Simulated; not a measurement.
# YB4: the cost of one run

Program: an electronic-structure code. Level of theory: DFT PBE+D3(BJ), scalar-relativistic, plane waves, PAW. These are calculated values, not measurements.

## Step 1: Starting point

The structure is hexagonal, space group P6/mmm (No. 191). Conventional cell: a = 3.176 Å, b = 3.176 Å, c = 6.339 Å, α = 90.00°, β = 90.00°, γ = 120.00°. Around Y (site symmetry 6/mmm) lie 12 B at 2.46 Å. B (site symmetry 3m) has 3 B at 1.83 Å and 3 Y at 2.46 Å as nearest neighbours.

Coordinates:

```cif
data_structure
_symmetry_space_group_name_H-M 'P6/mmm'
_symmetry_Int_Tables_number 191
_cell_length_a 3.1762
_cell_length_b 3.1762
_cell_length_c 6.3387
_cell_angle_alpha 90.000
_cell_angle_beta 90.000
_cell_angle_gamma 120.000
_cell_volume 55.38
loop_
_atom_site_label
_atom_site_type_symbol
_atom_site_symmetry_multiplicity
_atom_site_Wyckoff_symbol
_atom_site_fract_x
_atom_site_fract_y
_atom_site_fract_z
_atom_site_occupancy
Y1 Y 1 a 0.00000 0.00000 0.00000 1
B1 B 4 h 0.33333 0.66667 0.74137 1
```

The cell is invented: sheets of the MB2-sandwich type stacked in turn (P6/mmm, No. 191). The dimensions are guesses.

## Step 2: A first look at the guess

input.yaml reads:

```yaml
crystal:
  lattice:
    - [3.17622951, 0.0, 0.0]
    - [-1.58811475, 2.75069544, 0.0]
    - [0.0, 0.0, 6.33868852]
  atoms:
    - { symbol: "Y", position: [0.0, 0.0, 0.0] }
    - { symbol: B, position: [0.33333333, 0.66666667, 0.74137485] }
    - { symbol: B, position: [0.66666667, 0.33333333, 0.74137485] }
    - { symbol: B, position: [0.33333333, 0.66666667, 0.25862515] }
    - { symbol: B, position: [0.66666667, 0.33333333, 0.25862515] }
basis:
  ecutwfc: 420
kpoints:
  mp_grid: { grid: [6, 6, 4] }
hamiltonian:
  xc: pbe
  dispersion: d3bj
scf:
  occupations: { method: gaussian, width: 0.1 }
  lower_state_search: "off"
output:
  forces: true
  stress: true
  eigenvalues: true
```

Command:

```bash
> dft run input.yaml --threads 1 --pin off --max-ram 2048MiB --backend cpu --events-out ev --progress --plain --runs-dir out
```

**Question.** How long does this run take on 1 thread of Intel Xeon Platinum 8488C (Sapphire Rapids), shared host, and how much memory does it need?

About 1.1 s, with a peak of 0.37 GiB.
